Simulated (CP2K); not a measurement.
# A workflow on C3H5ClSi (SMILES C=C=C([SiH3])Cl), part 2 of 3

CP2K 2026.2.

**4. A geometry optimisation at GFN2-xTB (held atoms (8, 4), held value 2.1888 angstrom, restraint k 0.5 a.u.) (run 3)**

Contents of molecule.xyz:

```xyz
10

C     -0.769123     2.756569    -0.341688
C     -0.473693     1.495719    -0.379278
C     -0.163163     0.238169    -0.367698
Si     0.516867    -0.703711     1.134652
Cl    -0.373923    -0.709531    -1.834818
H     -0.043343     3.517809    -0.581078
H     -1.753743     3.099489    -0.067138
H      0.824410    -2.781980     0.520600
H     -0.461473    -0.604511     2.218972
H      1.774567    -0.073281     1.539602
```

Contents of job.inp:

```
&FORCE_EVAL
    METHOD Quickstep
    &DFT
        CHARGE 0
        MULTIPLICITY 1
        &QS
            METHOD XTB
            EPS_DEFAULT 1.0E-10
            &XTB
                GFN_TYPE TBLITE
                &TBLITE
                    METHOD GFN2
                &END TBLITE
                CHECK_ATOMIC_CHARGES F
            &END XTB
        &END QS
        &POISSON
            PERIODIC NONE
            POISSON_SOLVER ANALYTIC
        &END POISSON
        &SCF
            SCF_GUESS ATOMIC
            EPS_SCF 1.0E-07
            MAX_SCF 150
            ADDED_MOS 2
            &DIAGONALIZATION
                ALGORITHM STANDARD
            &END DIAGONALIZATION
            &MIXING
                METHOD DIRECT_P_MIXING
                ALPHA 0.4
            &END MIXING
            &SMEAR ON
                METHOD FERMI_DIRAC
                ELECTRONIC_TEMPERATURE [K] 300
            &END SMEAR
        &END SCF
        &PRINT
            &MOMENTS
                PERIODIC F
                REFERENCE COM
                MAX_MOMENT 1
            &END MOMENTS
            &MULLIKEN OFF
            &END MULLIKEN
            &HIRSHFELD OFF
            &END HIRSHFELD
        &END PRINT
    &END DFT
    &SUBSYS
        &CELL
            ABC [angstrom] 19.5 22.3 20.1
            PERIODIC NONE
        &END CELL
        &TOPOLOGY
            COORD_FILE_NAME molecule.xyz
            COORD_FILE_FORMAT XYZ
            &CENTER_COORDINATES
            &END CENTER_COORDINATES
        &END TOPOLOGY
        &COLVAR
            &DISTANCE
                ATOMS 8 4
            &END DISTANCE
        &END COLVAR
    &END SUBSYS
&END FORCE_EVAL
&MOTION
    &GEO_OPT
        OPTIMIZER LBFGS
        MAX_ITER 100
        MAX_FORCE 0.001
        RMS_FORCE 6.7E-04
    &END GEO_OPT
    &CONSTRAINT
        &COLLECTIVE
            COLVAR 1
            INTERMOLECULAR T
            TARGET [angstrom] 2.1888
            &RESTRAINT
                K 0.5
            &END RESTRAINT
        &END COLLECTIVE
    &END CONSTRAINT
    &PRINT
        &TRAJECTORY
            &EACH
                GEO_OPT 1
            &END EACH
        &END TRAJECTORY
        &FORCES ON
            &EACH
                GEO_OPT 1
            &END EACH
        &END FORCES
        &RESTART OFF
        &END RESTART
        &RESTART_HISTORY OFF
        &END RESTART_HISTORY
    &END PRINT
&END MOTION
&GLOBAL
    PROJECT job
    RUN_TYPE GEO_OPT
    PRINT_LEVEL LOW
&END GLOBAL
```

Launch:

```sh
$ OMP_NUM_THREADS=1 cp2k.psmp -i job.inp -o job.out
```

Standard output:

```text
CP2K| version string:                                       CP2K version 2026.2
 CP2K| Input file name                                                   job.inp

 GLOBAL| Basis set file name                                           BASIS_SET
 GLOBAL| Potential file name                                           POTENTIAL
 GLOBAL| Coordinate file name                                       molecule.xyz
 GLOBAL| Method name                                                        CP2K
 GLOBAL| Project name                                                        job
 GLOBAL| Run type                                                        GEO_OPT
 GLOBAL| FFT library                                                       FFTW3
 GLOBAL| Diagonalization library                                       ScaLAPACK
 GLOBAL| Global print level                                                  LOW
 GLOBAL| Total number of message passing processes                             1
 GLOBAL| Number of threads for this process                                    1
 GLOBAL| CPU model name                                                  UNKNOWN

          ----------------------------------------------------------------------
 COLVARS| COLVAR INPUT INDEX:        1
 COLVARS| BOND          >>> ATOMS:                                     8       4
          ----------------------------------------------------------------------
 RESTRAINT| Active restraint on COLLECTIVE section Nr.     1. K [a.u.]= 0.500000

 GENERATE|  Preliminary Number of Bonds generated:                             0
 GENERATE|  Achieved consistency in connectivity generation.

                  #####   #####        #     #   #     #       #
                 #     # #     #      #    ##### #     #   # #####  ####
                 #     # #           #       #   ###   #       #   #    #
                 #     #  #####     #        #   #  #  #   #   #   ######
                 #   # #       #   #         #   #   # #   #   #   #
                 #    #  #     #  #          #   #  #  # # #   #    #   #
                  #### #  #####  #           #   ###   ##  #   #     ###

                                   GFN2-xTB
                                 Version 0.0

 TOTAL NUMBERS AND MAXIMUM NUMBERS

  Total number of            - Atomic kinds:                                   4
                             - Atoms:                                         10
                             - Shell sets:                                    17
                             - Shells:                                        17
                             - Primitive Cartesian functions:                 61
                             - Cartesian basis functions:                     37
                             - Spherical basis functions:                     35

  Maximum angular momentum of the orbital basis functions:                     2

 SCF PARAMETERS         Density guess:                                    ATOMIC
                        --------------------------------------------------------
                        max_scf:                                             150
                        max_scf_history:                                       0
                        max_diis:                                              4
                        --------------------------------------------------------
                        eps_scf:                                        1.00E-07
                        eps_scf_history:                                0.00E+00
                        eps_diis:                                       1.00E-01
                        eps_eigval:                                     1.00E-05
                        --------------------------------------------------------
                        level_shift [a.u.]:                             0.000000
                        added MOs                                        21    0
                        --------------------------------------------------------
                        Mixing method:                           DIRECT_P_MIXING
                        --------------------------------------------------------
                        Smear method:                                FERMI_DIRAC
                        Electronic temperature [K]:                        300.0
                        Electronic temperature [a.u.]:                  9.50E-04
                        Accuracy threshold:                             1.00E-10
                        --------------------------------------------------------
                        No outer SCF

 *******************************************************************************
 ***                     STARTING GEOMETRY OPTIMIZATION                      ***
 ***                                 L-BFGS                                  ***
 *******************************************************************************

 L-BFGS| RUNNING THE L-BFGS-B CODE
 L-BFGS| Machine precision = 2.220D-16

 L-BFGS| N =           30    M =            5
 L-BFGS| This problem is unconstrained.

 L-BFGS| At X0         0 variables are exactly at the bounds

 --------------------------
 OPTIMIZATION STEP:      1
 --------------------------

 Extrapolation method: initial_guess

 Number of electrons:                                                         28
 Number of occupied orbitals:                                                 14
 Number of molecular orbitals:                                                35

[... 35 lines left out ...]
  *** SCF run converged in    27 steps ***
[... 8 lines left out ...]
  Fermi energy:                                                -0.29765603511947
[... 8 lines left out ...]
 TB_DIPOLE| Derivative [a.u.]       0.00000000       0.00000000       0.00000000
[... 43 lines left out ...]
  Non-self consistent dispersion energy:                        0.00000957972784
[... 9 lines left out ...]
 TB_DIPOLE| Moment [a.u.]           0.27295607      -0.04307509       0.87563198
[... 44 lines left out ...]
  Electrostatic energy:                                         0.03017287794224
[... 9 lines left out ...]
 TB_DIPOLE| Dipole type                                             non-periodic
[... 19 lines left out ...]
 OPT| Maximum step size is converged                                          NO
[... 30 lines left out ...]
  Step     Update method      Time    Convergence         Total energy    Change
[... 26 lines left out ...]
  Electronic entropic energy:                                  -0.00000000000000
[... 8 lines left out ...]
 TB_DIPOLE| Moment [Debye]          0.26929191       2.35783632       2.77635733
[... 39 lines left out ...]
  Self-consistent dispersion energy:                           -0.00833370301960
[... 9 lines left out ...]
 TB_DIPOLE| Ref. Point [Bohr]      18.12942555      20.59346742      17.85845859
[... 21 lines left out ...]
 OPT| Convergence limit for RMS step size                           0.0015000000
[... 46 lines left out ...]
  *** SCF run converged in    16 steps ***
[... 8 lines left out ...]
  Fermi energy:                                                -0.29490634369563
[... 8 lines left out ...]
 TB_DIPOLE| Derivative [a.u.]       0.00000000       0.00000000       0.00000000
[... 23 lines left out ...]
 OPT| Maximum gradient is converged                                           NO
[... 45 lines left out ...]
  Electrostatic energy:                                         0.03160989756684
[... 9 lines left out ...]
 TB_DIPOLE| Dipole type                                             non-periodic
[... 19 lines left out ...]
 OPT| Maximum step size is converged                                          NO
[... 30 lines left out ...]
  Step     Update method      Time    Convergence         Total energy    Change
[... 26 lines left out ...]
  Electronic entropic energy:                                  -0.00000000000000
[... 8 lines left out ...]
 TB_DIPOLE| Moment [Debye]          0.18139033       2.67044763       2.72916863
[... 23 lines left out ...]
 OPT| Convergence limit for maximum gradient                        0.0010000000
[... 45 lines left out ...]
  Repulsive potential energy:                                   0.19810945345073
[... 8 lines left out ...]
  Total energy (extrapolated to T->0):                        -15.12216440965692
[... 20 lines left out ...]
 OPT| Convergence limit for maximum step size                       0.0030000000
[... 12 lines left out ...]
 OPT| RMS gradient is converged                                               NO
[... 43 lines left out ...]
  Non-self consistent dispersion energy:                        0.00000803412872
[... 9 lines left out ...]
 TB_DIPOLE| Moment [a.u.]           0.07395634       1.05460120       1.08535930
[... 21 lines left out ...]
 OPT| RMS step size is converged                                              NO
[... 47 lines left out ...]
  Core Hamiltonian energy:                                    -15.34096224698296
[... 8 lines left out ...]
  Total energy:                                               -15.12215713721382
[... 15 lines left out ...]
 OPT| Total energy [hartree]                                      -15.1208028659
[... 17 lines left out ...]
 OPT| Convergence limit for RMS gradient                            0.0006700000
[... 42 lines left out ...]
  Self-consistent dispersion energy:                           -0.00843384363719
[... 9 lines left out ...]
 TB_DIPOLE| Ref. Point [Bohr]      18.12339441      20.61524076      17.85506825
[... 36 lines left out ...]
  Repulsive potential energy:                                   0.19525197976593
[... 8 lines left out ...]
  Total energy (extrapolated to T->0):                        -15.12234037774707
[... 20 lines left out ...]
 OPT| Convergence limit for maximum step size                       0.0030000000
[... 12 lines left out ...]
 OPT| RMS gradient is converged                                              YES
[... 42 lines left out ...]
  Non-self consistent dispersion energy:                        0.00000813879954
[... 1 line left out ...]
  Electronic entropic energy:                                  -0.00000000000000
  Fermi energy:                                                -0.29493365773826

  Total energy:                                               -15.12230646438198
  Total energy (extrapolated to T->0):                        -15.12230646438198

 TB_DIPOLE| Dipole type                                             non-periodic
 TB_DIPOLE| Ref. Point [Bohr]      18.12339025      20.61550202      17.85524249
 TB_DIPOLE| Moment [a.u.]           0.07594669       1.06023626       1.09615018
 TB_DIPOLE| Moment [Debye]          0.19303720       2.69485151       2.78613557
 TB_DIPOLE| Derivative [a.u.]       0.00000000       0.00000000       0.00000000

 ENERGY| Total FORCE_EVAL ( QS ) energy [hartree]            -15.120814258980005

 L-BFGS| At iterate   10    f= -1.51208D+01    |proj g|=  8.72331D-04

 OPT| **************************************************************************
 OPT| Step number                                                             10
 OPT| Optimization method                                                  LBFGS
 OPT| Total energy [hartree]                                      -15.1208142590
 OPT| Effective energy change [hartree]                            -0.0000048605
 OPT| Decrease in energy                                                     YES
 OPT| Used time [s]                                                        0.063
 OPT|
 OPT| Maximum step size                                             0.0010148197
 OPT| Convergence limit for maximum step size                       0.0030000000
 OPT| Maximum step size is converged                                         YES
 OPT|
 OPT| RMS step size                                                 0.0005289763
 OPT| Convergence limit for RMS step size                           0.0015000000
 OPT| RMS step size is converged                                             YES
 OPT|
 OPT| Maximum gradient                                              0.0008723309
 OPT| Convergence limit for maximum gradient                        0.0010000000
 OPT| Maximum gradient is converged                                          YES
 OPT|
 OPT| RMS gradient                                                  0.0003640721
 OPT| Convergence limit for RMS gradient                            0.0006700000
 OPT| RMS gradient is converged                                              YES
 OPT| **************************************************************************
 OPT| Estimated peak process memory after this step [MiB]                    141

 *******************************************************************************
 ***                    GEOMETRY OPTIMIZATION COMPLETED                      ***
 *******************************************************************************

 write_final_structure: Optimization converged, writing XYZ file gladly:
  job-FINAL-1_10.xyz

 write_final_structure: Optimization converged, writing CIF file gladly:
  job-FINAL-1_10.cif

 write_final_structure: Done!

                    Reevaluating energy at the minimum

 Extrapolation method: ASPC

 Number of electrons:                                                         28
 Number of occupied orbitals:                                                 14
 Number of molecular orbitals:                                                35

 Number of orbital functions:                                                 35
 Number of independent orbital functions:                                     35

 SCF WAVEFUNCTION OPTIMIZATION

  Step     Update method      Time    Convergence         Total energy    Change
  ------------------------------------------------------------------------------
     1 TBLite/Diag 0.40E+00    0.0     9.6491E-09       -15.1223064644 -1.51E+01

  *** SCF run converged in     1 steps ***

  Core Hamiltonian energy:                                    -15.34120657222460
  Repulsive potential energy:                                   0.19541593799592
  Electrostatic energy:                                         0.03191160298091
  Self-consistent dispersion energy:                           -0.00843557193375
  Non-self consistent dispersion energy:                        0.00000813879954
  Correction for halogen bonding:                               0.00000000000000
  Electronic entropic energy:                                  -0.00000000000000
  Fermi energy:                                                -0.29493365585525

  Total energy:                                               -15.12230646438198
  Total energy (extrapolated to T->0):                        -15.12230646438198

 TB_DIPOLE| Dipole type                                             non-periodic
 TB_DIPOLE| Ref. Point [Bohr]      18.12339025      20.61550202      17.85524249
 TB_DIPOLE| Moment [a.u.]           0.07594671       1.06023620       1.09615020
 TB_DIPOLE| Moment [Debye]          0.19303726       2.69485137       2.78613564
 TB_DIPOLE| Derivative [a.u.]       0.00000000       0.00000000       0.00000000

 ENERGY| Total FORCE_EVAL ( QS ) energy [hartree]            -15.120814258979999

 MEMORY| Estimated peak process memory [MiB]                                 141

 -------------------------------------------------------------------------------
 -                                                                             -
 -                                T I M I N G                                  -
 -                                                                             -
 -------------------------------------------------------------------------------
 SUBROUTINE                       CALLS  ASD         SELF TIME        TOTAL TIME
                                MAXIMUM       AVERAGE  MAXIMUM  AVERAGE  MAXIMUM
 CP2K                                 1  1.0    0.004    0.004    0.976    0.976
 cp_geo_opt                           1  2.0    0.000    0.000    0.963    0.963
 geoopt_lbfgs                         1  3.0    0.000    0.000    0.963    0.963
 cp_eval_at                          15  4.9    0.003    0.003    0.956    0.956
 cp_opt_gopt_step                    10  4.0    0.002    0.002    0.949    0.949
 qs_forces                           14  6.0    0.002    0.002    0.940    0.940
 qs_energies                         15  6.9    0.001    0.001    0.878    0.878
 scf_env_do_scf                      15  7.9    0.001    0.001    0.744    0.744
 scf_env_do_scf_inner_loop          238  9.0    0.096    0.096    0.742    0.742
 qs_scf_new_mos                     238 10.0    0.004    0.004    0.465    0.465
 cp_dbcsr_plus_fm_fm_t              267 11.9    0.004    0.004    0.260    0.260
 calculate_dm_sparse                253 11.0    0.002    0.002    0.249    0.249
 dbcsr_multiply_generic             327 13.0    0.014    0.014    0.217    0.217
 rebuild_ks_matrix                  252 10.8    0.001    0.001    0.155    0.155
 build_tblite_ks_matrix             252 11.8    0.144    0.144    0.154    0.154
 -------------------------------------------------------------------------------

 -------------------------------------------------------------------------------
```

Wall time 1.4 s (1 thread of Arm Neoverse N1, shared host); peak memory 0.14 GiB.

The path in brief:

```
step  energy from the first frame kept (eV)
   1                                 0.0000
   2                                -0.0101
   3                                -0.0255
   4                                -0.0314
   5                                -0.0345
   6                                -0.0363
   7                                -0.0374
   8                                -0.0385
   9                                -0.0386
  10                                -0.0388
  11                                -0.0388
```

After the run. Bond lengths: C1–C2 1.295 Å, C2–C3 1.298 Å, C3–Si4 1.892 Å, C3–Cl5 1.753 Å, C1–H6 1.079 Å, C1–H7 1.079 Å, Si4–H9 1.458 Å, Si4–H10 1.458 Å. Angles: C1–C2–C3 177.5°, C2–C3–Si4 122.6°, C2–C3–Cl5 119.7°, Si4–C3–Cl5 117.8°, C2–C1–H6 121.6°, C2–C1–H7 121.6°, C3–Si4–H9 111.1°, C3–Si4–H10 111.2°, H6–C1–H7 116.7°, H9–Si4–H10 114.8°. A long bond or contact: Si4–H8 2.160 Å.

(Part 2 of 3 ends here.)
